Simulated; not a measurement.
# Na2Pd: properties of a relaxed candidate

The task, for Na2Pd: measure the bulk modulus from energies at several volumes.

Program: an electronic-structure code. Level of theory: DFT PBE, scalar-relativistic, plane waves, PAW. These are calculated values, not measurements.

5 further runs of the same task are left out: 3 that didn't finish, 2 set aside as unsound or not needed.

### 1 The starting structure

The structure is trigonal, space group P-3m1 (No. 164). The conventional cell has a = 3.131 Å, b = 3.131 Å, c = 7.965 Å, α = 90.00°, β = 90.00°, γ = 120.00°. Na (site symmetry 3m) is surrounded by 3 Pd at 2.91 Å and 6 Na at 3.13 Å. Pd (site symmetry -3m) is surrounded by 6 Na at 2.91 Å and 6 Pd at 3.13 Å.

Coordinates:

```xyz
3
Lattice="3.1308 0.0000 0.0000 -1.5654 2.7114 0.0000 0.0000 0.0000 7.9654" Properties=species:S:1:pos:R:3 pbc="T T T"
Na    0.0000    1.8076    2.2812
Na    1.5654    0.9038    5.6843
Pd    0.0000    0.0000    0.0000
```

It is the end of an earlier relaxation with the same method, from a generated guess; it needn't be the stable form of this composition. At a tolerance of 0.05 Å it has space group P-3m1 (No. 164); it has 22.54 Å³/atom, an uncorrected energy of +0.04 eV/atom over the elements and, on its mesh, gap none (metal).

### 2 The cell scaled to 0.97 of its volume

Contents of input.yaml:

```yaml
crystal:
  lattice:
    - [3.0992121961, 0.0, 0.0]
    - [-1.549606098, 2.6839964935, 0.0]
    - [0.0, 0.0, 7.8849838239]
  atoms:
    - { symbol: Na, position: [0.3333333333, 0.6666666667, 0.286386] }
    - { symbol: Na, position: [0.6666666667, 0.3333333333, 0.713614] }
    - { symbol: Pd, position: [0.0, 0.0, 0.0] }
basis:
  ecutwfc: 420
kpoints:
  mp_grid: { grid: [18, 18, 6] }
hamiltonian:
  xc: pbe
scf:
  occupations: { method: gaussian, width: 0.1 }
output:
  forces: true
  stress: true
  eigenvalues: true
relax:
  adjacent_minimum: "off"
  f_tol: 0.01
  max_steps: 30
  cell: { stress_tol: 0.1, fix: [volume] }
```

Run with:

```sh
> dft run input.yaml --threads 1 --pin off --max-ram 3072MiB --backend cpu --events-out ev --progress --plain --runs-dir out
```

What it wrote, cut to the lines that bear on the results:

```text
Warning: RAYON_NUM_THREADS=1 ignored (pool sized by the plan → 1); use --threads N
[...]
Pseudopotentials: kind: paw
Pseudopotential: Na, paw, valence charge 9, recommended cutoff 420 eV (normal), Na.paw
Pseudopotential: Pd, paw, valence charge 18, recommended cutoff 420 eV (normal), Pd.paw
Functional definition: PBE
[...]
Crystal: 3 atoms, lattice volume = 65.589 Å³
Basis set: ecut = 420 eV, 1263 PW (Γ), exchange–correlation on 48×48×108 points (8 copies of the dense FFT grid, shifted against one another)
Bands: 22, of which v1, the nominal top of the filled ones, is band 18 counted from 1 (17 counted from 0)
Symmetry: 12 space group operations
Space group: P-3m1 (ITA 164), of the structure as read, at distance tolerance 4.0e-5 Å
[...]
  P = ⅓ Tr σ = 0.6632 GPa (6.632 kbar)
--- Band table (eV; the first three rows and the last of 202) ---
[... band rows left out ...]
[...]
--- Relaxed structure (3 steps of the walk, 3 accepted, 1 SCFs on fresh bases) ---
  F+E_penalty+E_count = -9945.55950437 eV   max|allowed force component| = 2.286e-3 eV/Å   (the final SCF, on the basis selected at the relaxed cell)
  cell:  # Å, volume = 65.5895 Å³
    - [3.101871904451015, -2.8892264452307934e-11, 7.89367372773546e-34]
    - [-1.550935952200486, 2.686299868554242, 8.870891844053647e-34]
    - [2.00830035885334e-33, 3.765563172850013e-33, 7.871467620128655]
  atoms:
    - { symbol: Na, position: [0.3333333333333333, 0.6666666666666667, 0.289632089573282] }
    - { symbol: Na, position: [0.6666666666666667, 0.33333333333333337, 0.7103679104267178] }
    - { symbol: Pd, position: [4.003505559881644e-35, 1.3703412884891277e-34, 7.333447621112952e-20] }
```

Run time: 55 s. Hardware: 1 thread of Arm Neoverse V1, shared host; peak memory 0.5 GiB.

Relaxation path:

```csv
step,E - E(step 1) (eV/cell),largest force component (eV/Å),pressure (GPa),volume (Å³)
1,0.0000,0.0760,0.95,65.59
2,-0.0016,0.0218,0.58,65.59
3,-0.0019,0.0023,0.66,65.59
4,-0.0019,0.0023,0.66,65.59
```

Step 1 is the start. Step 4 repeats the geometry before it on a plane-wave basis chosen anew for that cell, so its energy need not be comparable with the rows above.

|  | before | after | change |
| --- | --- | --- | --- |
| a (Å) | 3.099 | 3.102 | +0.1 % |
| b (Å) | 3.099 | 3.102 | +0.1 % |
| c (Å) | 7.885 | 7.871 | -0.2 % |
| volume (Å³/atom) | 21.86 | 21.86 | 0.0 % |
| shortest distance (Å) | 2.881 | 2.899 | +0.6 % |
| space group (0.01 Å) | P-3m1 | P-3m1 | same |

The run keeps the 12 symmetry operations of the start, so it could not have lowered the symmetry.

### 3 The cell scaled to 1.03 of its volume

input.yaml, as its differences from that of step 2:

```diff
@@ -2,5 +2,5 @@
   lattice:
-    - [3.0992121961, 0.0, 0.0]
-    - [-1.549606098, 2.6839964935, 0.0]
-    - [0.0, 0.0, 7.8849838239]
+    - [3.1618394167, 0.0, 0.0]
+    - [-1.5809197084, 2.7382332576, 0.0]
+    - [0.0, 0.0, 8.0443193551]
   atoms:
```

Run with:

```sh
> dft run input.yaml --threads 1 --pin off --max-ram 3072MiB --backend cpu --events-out ev --progress --plain --runs-dir out
```

What it wrote, cut to the lines that bear on the results:

```text
[...]
relax step   3: F+E_penalty+E_count = -9945.55955868 eV  Δ(F+E_penalty+E_count) = -9.175e-7 eV  max|allowed force component| = 5.685e-3 eV/Å  Δτ_max = 0.0000 Å  P = -0.537 GPa  Ω = 69.647 Å³  fix = [volume]  reactions: volume -0.537 GPa  stress off target by 9.36e-2 GPa on what of the [...]
SCF converged after 6 iterations
Free energy (F): -9945.559559 eV
[...]
E sigma→0 (E₀):  -9945.556707 eV
[...]
    - [3.1585351451141177, 2.883738838297203e-11, -1.1213127357928158e-30]
    - [-1.5792675725820327, 2.7353716744003758, 3.180320253616302e-19]
    - [-1.138304643391308e-29, 9.343072472283783e-19, 8.061159135831822]
  atoms:
    - { symbol: Na, position: [0.33333333333333326, 0.6666666666666666, 0.28290051512475267] }
    - { symbol: Na, position: [0.6666666666666665, 0.33333333333333326, 0.7170994848752472] }
    - { symbol: Pd, position: [1.6633867048139968e-34, 7.814973958269784e-36, -2.8752769905502955e-19] }
```

Wall time 42 s (1 thread of Arm Neoverse V1, shared host); peak memory 0.51 GiB.

### 4 Point at V/V0 = 0.94

Contents of input.yaml:

```yaml
crystal:
  lattice:
    - [3.0695583889, 0.0, 0.0]
    - [-1.5347791944, 2.6583155432, 0.0]
    - [0.0, 0.0, 7.7894672026]
  atoms:
    - { symbol: Na, position: [0.3333333333, 0.6666666667, 0.2896320896] }
    - { symbol: Na, position: [0.6666666667, 0.3333333333, 0.7103679104] }
    - { symbol: Pd, position: [0.0, 0.0, 0.0] }
basis:
  ecutwfc: 420
kpoints:
  mp_grid: { grid: [18, 18, 6] }
hamiltonian:
  xc: pbe
scf:
  occupations: { method: gaussian, width: 0.1 }
output:
  forces: true
  stress: true
  eigenvalues: true
relax:
  adjacent_minimum: "off"
  f_tol: 0.01
  max_steps: 30
  cell: { stress_tol: 0.1, fix: [volume] }
```

Run with:

```sh
> dft run input.yaml --threads 1 --pin off --max-ram 3072MiB --backend cpu --events-out ev --progress --plain --runs-dir out
```

What it wrote:

```text
Warning: RAYON_NUM_THREADS=1 ignored (pool sized by the plan → 1); use --threads N
Engine: dft, aarch64-unknown-linux-gnu
[... 4 set-up lines as earlier in the session ...]
  parameter kappa = 0.804
  parameter beta = 0.06672455060314922
  exchange = pbe_x(kappa = kappa, mu = beta*pi^2/3)
  correlation = pbe_c(beta = beta)
Crystal: 3 atoms, lattice volume = 63.561 Å³
Basis set: ecut = 420 eV, 1227 PW (Γ), exchange–correlation on 48×48×108 points (8 copies of the dense FFT grid, shifted against one another)
Bands: 22, of which v1, the nominal top of the filled ones, is band 18 counted from 1 (17 counted from 0)
[... 2 set-up lines as earlier in the session ...]
k-points: 202 of 1944
Non-local potential: Na, projectors of the file, l = 0: 3, l = 1: 2, l = 2: 1
Non-local potential: Pd, projectors of the file, l = 0: 2, l = 1: 2, l = 2: 2, l = 3: 1
PAW form: soft (Blöchl's): semilocal exchange-correlation on the pseudo side does not see the compensation charge
PAW one-centre angular grid: Na, 110 points (default); XC on 64 Gauss nodes
PAW one-centre angular grid: Pd, 590 points (default); XC on 64 Gauss nodes
Initial density: superposition of atomic densities (neutral atoms: chi_scale 0, normalization atom), corrected by the library's trained network
Initial wavefunctions: pseudopotential atomic-orbital guess
Functional: x = pbe(κ = 0.804, μ = 0.2195149727645171), c = pbe(β = 0.06672455060314922)
SCF iter   1: F=—  HF=-9945.550657 eV  |F-HF|=—  |Δ(HF+E_count)|=         —  Δρ=6.98e-3  dr2=5.06e-2  ethr=1.77e-3  ⟨swp⟩=5.0  Hψ=17913  notcnv=0
preconditioner: auto → Kerker (q_TF=auto, 2.482 Å⁻¹)  [metal: Δε(μ)=0.016 eV  Ē_g=5.797 eV  σ=0.100 eV  W_gap=0.09  n_scr=12 (ndim 8)  ℏωp=16.1 eV  f_vac=0.000  D(μ)=1.16/eV (n_scr^D=4)]
SCF iter   2: F=—  HF=-9945.546003 eV  |F-HF|=—  |Δ(HF+E_count)|=   4.65e-3  Δρ=2.90e-3  dr2=1.27e-2  ethr=1.40e-4  ⟨swp⟩=1.0  Hψ=6069  notcnv=0
SCF iter   3: F=—  HF=-9945.544623 eV  |F-HF|=—  |Δ(HF+E_count)|=   1.38e-3  Δρ=7.22e-4  dr2=1.94e-3  ethr=3.54e-5  ⟨swp⟩=1.1  Hψ=4395  notcnv=0
SCF iter   4: F=—  HF=-9945.544402 eV  |F-HF|=—  |Δ(HF+E_count)|=   2.21e-4  Δρ=2.40e-4  dr2=1.86e-4  ethr=5.40e-6  ⟨swp⟩=1.0  Hψ=4388  notcnv=0
SCF iter   5: F=—  HF=-9945.544368 eV  |F-HF|=—  |Δ(HF+E_count)|=   3.43e-5  Δρ=7.24e-5  dr2=1.25e-5  ethr=5.18e-7  ⟨swp⟩=1.1  Hψ=4391  notcnv=0
SCF iter   6: F=—  HF=-9945.544365 eV  |F-HF|=—  |Δ(HF+E_count)|=   2.90e-6  Δρ=2.82e-5  dr2=4.28e-7  ethr=3.47e-8  ⟨swp⟩=2.2  Hψ=6779  notcnv=0
SCF iter   7: F=-9945.544365 eV  HF=-9945.544365 eV  |F-HF|=1.44e-9  |Δ(HF+E_count)|=   5.71e-8  Δρ=9.91e-6  dr2=6.05e-8  ethr=2.78e-10  ⟨swp⟩=5.7  Hψ=18777  notcnv=0
SCF 1 converged in 7 iterations: F = -9945.544365 eV  dr2 = 6.05e-8
relax step   1: F+E_penalty+E_count = -9945.54436483 eV  Δ(F+E_penalty+E_count) = +0.000e0 eV  max|allowed force component| = 7.795e-2 eV/Å  Δτ_max = 0.0000 Å  P = +1.760 GPa  Ω = 63.561 Å³  fix = [volume]  reactions: volume +1.760 GPa  (7 SCF iters, dr2 threshold 1.00e-7 eV, accepted)
Basis set: ecut = 420 eV, 1225 PW (Γ), exchange–correlation on 48×48×108 points (8 copies of the dense FFT grid, shifted against one another)
Initial density: handed on by an earlier stage of this run
Initial wavefunctions: those handed on with the density
iter 1 solved again at ethr=1.18e-4 eV; its pass at ethr=3.10e-3 eV (dr2=4.26e-2 eV) is discarded
SCF iter   1: F=—  HF=-9945.552085 eV  |F-HF|=—  |Δ(HF+E_count)|=         —  Δρ=4.03e-3  dr2=4.52e-2  ethr=1.18e-4  ⟨swp⟩=1.0  Hψ=19073  notcnv=0
preconditioner: auto → Kerker (q_TF=auto, 2.482 Å⁻¹)  [metal: Δε(μ)=0.015 eV  Ē_g=5.578 eV  σ=0.100 eV  W_gap=0.09  n_scr=12 (ndim 8)  ℏωp=16.1 eV  f_vac=0.000  D(μ)=1.52/eV (n_scr^D=4)]
SCF iter   2: F=—  HF=-9945.549072 eV  |F-HF|=—  |Δ(HF+E_count)|=   3.01e-3  Δρ=2.30e-3  dr2=2.17e-2  ethr=1.18e-4  ⟨swp⟩=1.0  Hψ=4444  notcnv=0
SCF iter   3: F=—  HF=-9945.545995 eV  |F-HF|=—  |Δ(HF+E_count)|=   3.08e-3  Δρ=6.11e-4  dr2=1.87e-3  ethr=6.02e-5  ⟨swp⟩=1.0  Hψ=4446  notcnv=0
SCF iter   4: F=—  HF=-9945.545744 eV  |F-HF|=—  |Δ(HF+E_count)|=   2.51e-4  Δρ=2.98e-4  dr2=8.20e-5  ethr=5.21e-6  ⟨swp⟩=1.0  Hψ=4448  notcnv=0
SCF iter   5: F=—  HF=-9945.545735 eV  |F-HF|=—  |Δ(HF+E_count)|=   8.53e-6  Δρ=4.53e-5  dr2=1.07e-6  ethr=2.28e-7  ⟨swp⟩=1.8  Hψ=4920  notcnv=0
SCF iter   6: F=-9945.545736 eV  HF=-9945.545736 eV  |F-HF|=2.98e-8  |Δ(HF+E_count)|=   6.99e-7  Δρ=1.55e-5  dr2=1.39e-7  ethr=8.33e-10  ⟨swp⟩=5.4  Hψ=19324  notcnv=0
SCF 2 converged in 6 iterations: F = -9945.545736 eV  dr2 = 1.39e-7
relax step   2: F+E_penalty+E_count = -9945.54573604 eV  Δ(F+E_penalty+E_count) = -1.371e-3 eV  max|allowed force component| = 2.675e-2 eV/Å  Δτ_max = 0.0336 Å  P = +1.382 GPa  Ω = 63.561 Å³  energy of the carried Pulay correction = +2.222e-18 eV  fix = [volume]  reactions: volume +1.382 GPa  (6 SCF iters, dr2 threshold 3.00e-7 eV, accepted)
iter 1 solved again at ethr=7.39e-6 eV; its pass at ethr=3.10e-3 eV (dr2=2.66e-3 eV) is discarded
SCF iter   1: F=—  HF=-9945.546713 eV  |F-HF|=—  |Δ(HF+E_count)|=         —  Δρ=1.07e-3  dr2=2.71e-3  ethr=7.39e-6  ⟨swp⟩=2.3  Hψ=21650  notcnv=0
preconditioner: auto → Kerker (q_TF=auto, 2.482 Å⁻¹)  [metal: Δε(μ)=0.005 eV  Ē_g=5.696 eV  σ=0.100 eV  W_gap=0.03  n_scr=12 (ndim 8)  ℏωp=16.1 eV  f_vac=0.000  D(μ)=1.26/eV (n_scr^D=4)]
SCF iter   2: F=—  HF=-9945.546496 eV  |F-HF|=—  |Δ(HF+E_count)|=   2.17e-4  Δρ=6.44e-4  dr2=1.49e-3  ethr=7.39e-6  ⟨swp⟩=1.0  Hψ=4444  notcnv=0
SCF iter   3: F=—  HF=-9945.546240 eV  |F-HF|=—  |Δ(HF+E_count)|=   2.56e-4  Δρ=1.89e-4  dr2=1.07e-4  ethr=4.15e-6  ⟨swp⟩=1.0  Hψ=4447  notcnv=0
SCF iter   4: F=—  HF=-9945.546223 eV  |F-HF|=—  |Δ(HF+E_count)|=   1.71e-5  Δρ=1.02e-4  dr2=6.92e-6  ethr=2.98e-7  ⟨swp⟩=1.0  Hψ=4448  notcnv=0
SCF iter   5: F=—  HF=-9945.546220 eV  |F-HF|=—  |Δ(HF+E_count)|=   2.54e-6  Δρ=1.59e-5  dr2=1.74e-7  ethr=1.92e-8  ⟨swp⟩=2.0  Hψ=7215  notcnv=0
SCF iter   6: F=-9945.546220 eV  HF=-9945.546220 eV  |F-HF|=3.51e-9  |Δ(HF+E_count)|=   7.27e-8  Δρ=4.76e-6  dr2=1.51e-8  ethr=2.12e-10  ⟨swp⟩=4.2  Hψ=14223  notcnv=0
SCF 3 converged in 6 iterations: F = -9945.546220 eV  dr2 = 1.51e-8
relax step   3: F+E_penalty+E_count = -9945.54622040 eV  Δ(F+E_penalty+E_count) = -4.844e-4 eV  max|allowed force component| = 2.314e-3 eV/Å  Δτ_max = 0.0105 Å  P = +1.480 GPa  Ω = 63.561 Å³  energy of the carried Pulay correction = +2.222e-18 eV  fix = [volume]  reactions: volume +1.480 GPa  (6 SCF iters, dr2 threshold 7.65e-8 eV, accepted)
Basis set: ecut = 420 eV, 1239 PW (Γ), exchange–correlation on 48×48×108 points (8 copies of the dense FFT grid, shifted against one another)
iter 1 solved again at ethr=1.49e-7 eV; its pass at ethr=3.10e-3 eV (dr2=5.37e-5 eV) is discarded
SCF iter   1: F=—  HF=-9945.546279 eV  |F-HF|=—  |Δ(HF+E_count)|=         —  Δρ=1.65e-4  dr2=2.95e-5  ethr=1.49e-7  ⟨swp⟩=2.0  Hψ=21152  notcnv=0
preconditioner: auto → Kerker (q_TF=auto, 2.482 Å⁻¹)  [metal: Δε(μ)=0.033 eV  Ē_g=5.675 eV  σ=0.100 eV  W_gap=0.18  n_scr=12 (ndim 8)  ℏωp=16.1 eV  f_vac=0.000  D(μ)=1.31/eV (n_scr^D=4)]
SCF iter   2: F=—  HF=-9945.546280 eV  |F-HF|=—  |Δ(HF+E_count)|=   9.75e-7  Δρ=7.41e-5  dr2=8.22e-6  ethr=8.19e-8  ⟨swp⟩=1.0  Hψ=4444  notcnv=0
SCF iter   3: F=—  HF=-9945.546275 eV  |F-HF|=—  |Δ(HF+E_count)|=   4.86e-6  Δρ=2.08e-5  dr2=1.43e-6  ethr=2.28e-8  ⟨swp⟩=1.0  Hψ=4444  notcnv=0
SCF iter   4: F=—  HF=-9945.546275 eV  |F-HF|=—  |Δ(HF+E_count)|=   1.36e-7  Δρ=8.15e-6  dr2=1.72e-7  ethr=3.98e-9  ⟨swp⟩=1.0  Hψ=4445  notcnv=0
iter 5 did not close the SCF: its close was put off for the readings that it lacked (scf_convergence_deferred on its scf_iter line)
SCF iter   5: F=-9945.546275 eV  HF=-9945.546275 eV  |F-HF|=1.33e-8  |Δ(HF+E_count)|=   3.25e-8  Δρ=3.30e-6  dr2=1.65e-8  ethr=4.77e-10  ⟨swp⟩=2.1  Hψ=5353  notcnv=0
SCF iter   6: F=-9945.546275 eV  HF=-9945.546275 eV  |F-HF|=1.26e-10  |Δ(HF+E_count)|=   2.81e-9  Δρ=6.62e-7  dr2=4.42e-10  ethr=4.57e-11  ⟨swp⟩=1.9  Hψ=13589  notcnv=0
SCF 4 converged in 6 iterations: F = -9945.546275 eV  dr2 = 4.42e-10
relax step   4: F+E_penalty+E_count = -9945.54627465 eV  Δ(F+E_penalty+E_count) = -5.424e-5 eV  max|allowed force component| = 5.763e-4 eV/Å  Δτ_max = 0.0002 Å  P = +1.471 GPa  Ω = 63.561 Å³  energy of the carried Pulay correction = -3.333e-18 eV  fix = [volume]  reactions: volume +1.471 GPa  (6 SCF iters, dr2 threshold 2.55e-8 eV, accepted)
Initial wavefunctions: pseudopotential atomic-orbital guess (no wavefunctions were taken with the density)
iter 1 solved again at ethr=8.59e-9 eV; its pass at ethr=3.10e-3 eV (dr2=3.09e-6 eV) is discarded
SCF iter   1: F=—  HF=-9945.546232 eV  |F-HF|=—  |Δ(HF+E_count)|=         —  Δρ=8.17e-5  dr2=9.59e-8  ethr=8.59e-9  ⟨swp⟩=4.4  Hψ=31025  notcnv=0
preconditioner: auto → Kerker (q_TF=auto, 2.482 Å⁻¹)  [metal: Δε(μ)=0.034 eV  Ē_g=5.677 eV  σ=0.100 eV  W_gap=0.19  n_scr=12 (ndim 8)  ℏωp=16.1 eV  f_vac=0.000  D(μ)=1.30/eV (n_scr^D=4)]
SCF iter   2: F=—  HF=-9945.546265 eV  |F-HF|=—  |Δ(HF+E_count)|=   3.22e-5  Δρ=4.14e-5  dr2=2.42e-8  ethr=2.66e-10  ⟨swp⟩=2.0  Hψ=7840  notcnv=0
SCF iter   3: F=—  HF=-9945.546275 eV  |F-HF|=—  |Δ(HF+E_count)|=   1.04e-5  Δρ=2.27e-6  dr2=1.42e-9  ethr=6.72e-11  ⟨swp⟩=2.0  Hψ=6113  notcnv=0
SCF iter   4: F=—  HF=-9945.546275 eV  |F-HF|=—  |Δ(HF+E_count)|=   1.96e-8  Δρ=4.70e-7  dr2=2.14e-10  ethr=3.93e-12  ⟨swp⟩=2.1  Hψ=5650  notcnv=0
iter 5 did not close the SCF: its close was put off for the readings that it lacked (scf_convergence_deferred on its scf_iter line)
SCF iter   5: F=-9945.546275 eV  HF=-9945.546275 eV  |F-HF|=1.09e-11  |Δ(HF+E_count)|=  4.42e-10  Δρ=1.30e-7  dr2=3.29e-11  ethr=1.00e-12  ⟨swp⟩=1.0  Hψ=4444  notcnv=0
SCF iter   6: F=-9945.546275 eV  HF=-9945.546275 eV  |F-HF|=1.82e-12  |Δ(HF+E_count)|=  3.64e-12  Δρ=6.19e-8  dr2=3.88e-12  ethr=1.00e-12  ⟨swp⟩=2.0  Hψ=12380  notcnv=0
SCF 5 converged in 6 iterations: F = -9945.546275 eV  dr2 = 3.88e-12
relax step   5: F+E_penalty+E_count = -9945.54627495 eV  Δ(F+E_penalty+E_count) = -2.998e-7 eV  max|allowed force component| = 5.653e-4 eV/Å  Δτ_max = 0.0000 Å  P = +1.471 GPa  Ω = 63.561 Å³  fix = [volume]  reactions: volume +1.471 GPa  stress off target by 3.54e-2 GPa on what of the cell is left free  SCF on the basis re-selected at this cell (its energy is not comparable with the rows above)  (6 SCF iters)
basis re-selected at this cell: Δ(F+E_penalty+E_count) = -2.998e-7 eV, ΔP = -0.000 GPa vs the last step (what re-selecting the basis moved, of the pressure what is left beyond the Pulay correction that the steps carried, after the strain that the cell walked since its last selection, with what the two solves' SCF thresholds leave and, on support functions, any second-order correction that the steps lacked; it is no measure of the basis error at this ecutwfc). This SCF's stress stands 3.54e-2 GPa from its target on what of the cell is left free (relax.cell.stress_tol is 1.00e-1 GPa) and its largest allowed force component is 5.65e-4 eV/Å (relax.f_tol is 1.00e-2 eV/Å): within both
SCF converged after 6 iterations
Free energy (F): -9945.546275 eV
Harris-Foulkes:  -9945.546275 eV  (|F-HF|=1.82e-12)
Internal energy: -9945.539769 eV  (E = F + TS)
E sigma→0 (E₀):  -9945.543022 eV
Entropy (-TS):   -0.006506 eV (-2.169 meV/atom)
Fermi energy:    7.286816 eV
--- Per-component energies (eV) ---
  E_band       = -727.082034
  E_kinetic    = 757.521723
  E_local      = -6076.298737  (includes V_loc(G=0)·N_el)
  E_nonlocal   = 448.990724
  E_hartree    = 2432.364578
  E_xc         = -246.298404
  E_vxc        = -311.239681  (∫ρ·V_xc dr)
  E_paw        = -4277.575863  (= ΣΔE_a)
  E_vpaw       = -410.785383  (= ΣTr[D̂ρ^β])
  E_aug_tail   = 0.000151  (compensation charges beyond the density's cutoff)
  E_ewald      = -2984.243940
  E_smearing   = -0.006506  (= −TS)
  E_closure    = 0.000000  (closes the sum)
  Σ components = -9945.546275   (vs F -9945.546275, Δ=0.00e0)
--- Forces (eV/Å), atoms counted from 1 ---
  atom   1  Na    -0.00000000    -0.00000000     0.00056527
  atom   2  Na     0.00000000     0.00000000    -0.00056527
  atom   3  Pd     0.00000000     0.00000000     0.00000000
  max |Σ_I F_I| component: 5.78e-19 eV/Å
--- Stress (GPa, compression-positive) ---
        1.453198       0.000000       0.000000
        0.000000       1.453198       0.000000
        0.000000       0.000000       1.506271
  P = ⅓ Tr σ = 1.4709 GPa (14.709 kbar)
--- Band table (eV; the first three rows and the last of 202) ---
  k-point 0: bands = ["-76.1744", "-45.2764", "-45.2756", "-41.9516", "-41.8610", "-41.8610", "-17.1782", "-17.1472", "-17.1416", "-17.1416", "-17.1400", "-17.1400", "2.4912", "4.0993", "5.4502", "5.4502", "5.7159", "5.8689", "6.2325", "6.2325", "12.4669", "14.1881"]
  k-point 1: bands = ["-76.1744", "-45.2765", "-45.2755", "-41.9516", "-41.8610", "-41.8610", "-17.1773", "-17.1481", "-17.1416", "-17.1416", "-17.1401", "-17.1401", "2.5392", "4.0732", "5.0855", "5.4502", "5.4502", "6.2325", "6.2325", "6.6661", "11.6594", "15.0519"]
  k-point 2: bands = ["-76.1744", "-45.2767", "-45.2753", "-41.9516", "-41.8610", "-41.8610", "-17.1755", "-17.1499", "-17.1415", "-17.1415", "-17.1402", "-17.1402", "2.6538", "3.9766", "4.6482", "5.4502", "5.4502", "6.2325", "6.2325", "7.6137", "10.4733", "16.3637"]
  k-point 201: bands = ["-76.1657", "-45.2558", "-45.2558", "-41.9395", "-41.9266", "-41.9266", "-17.2707", "-17.2678", "-17.2678", "-17.2669", "-17.1274", "-17.1274", "5.0923", "5.0923", "5.3152", "5.3152", "5.5469", "10.1454", "10.9168", "10.9168", "11.0514", "12.2028"]
--- Relaxed structure (4 steps of the walk, 4 accepted, 1 SCFs on fresh bases) ---
  F+E_penalty+E_count = -9945.54627495 eV   max|allowed force component| = 5.653e-4 eV/Å   (the final SCF, on the basis selected at the relaxed cell)
  cell:  # Å, volume = 63.5609 Å³
    - [3.0673596065957476, -2.88468725189561e-11, 7.052013264048338e-20]
    - [-1.533679803272892, 2.656411341868583, -7.052013264048264e-20]
    - [1.7895546874368978e-19, -1.0331998805436675e-19, 7.800638687926972]
  atoms:
    - { symbol: Na, position: [0.3333333333333333, 0.6666666666666666, 0.2925664976895235] }
    - { symbol: Na, position: [0.6666666666666666, 0.33333333333333326, 0.7074335023104766] }
    - { symbol: Pd, position: [-8.565032126403775e-35, 4.829950678782127e-35, 2.9693489612020095e-19] }
```

Wall time 64 s (1 thread of Arm Neoverse V1, shared host); peak memory 0.5 GiB.

Step by step:

```
step  energy from step 1 (eV/cell)  largest force component (eV/Å)  pressure (GPa)  volume (Å³)
   1                        0.0000                          0.0780            1.76        63.56
   2                       -0.0014                          0.0267            1.38        63.56
   3                       -0.0019                          0.0023            1.48        63.56
   4                       -0.0019                          0.0006            1.47        63.56
   5                       -0.0019                          0.0006            1.47        63.56
```

Step 1 is the start. Step 5 repeats the geometry before it on a plane-wave basis chosen anew for that cell, so its energy need not be comparable with the rows above.

|  | before | after | change |
| --- | --- | --- | --- |
| a (Å) | 3.070 | 3.067 | -0.1 % |
| b (Å) | 3.070 | 3.067 | -0.1 % |
| c (Å) | 7.789 | 7.801 | +0.1 % |
| volume (Å³/atom) | 21.19 | 21.19 | 0.0 % |
| shortest distance (Å) | 2.869 | 2.889 | +0.7 % |
| space group (0.01 Å) | P-3m1 | P-3m1 | same |

The run keeps the 12 symmetry operations of the start, so it could not have lowered the symmetry.

(Part 1 of 3 ends here.)
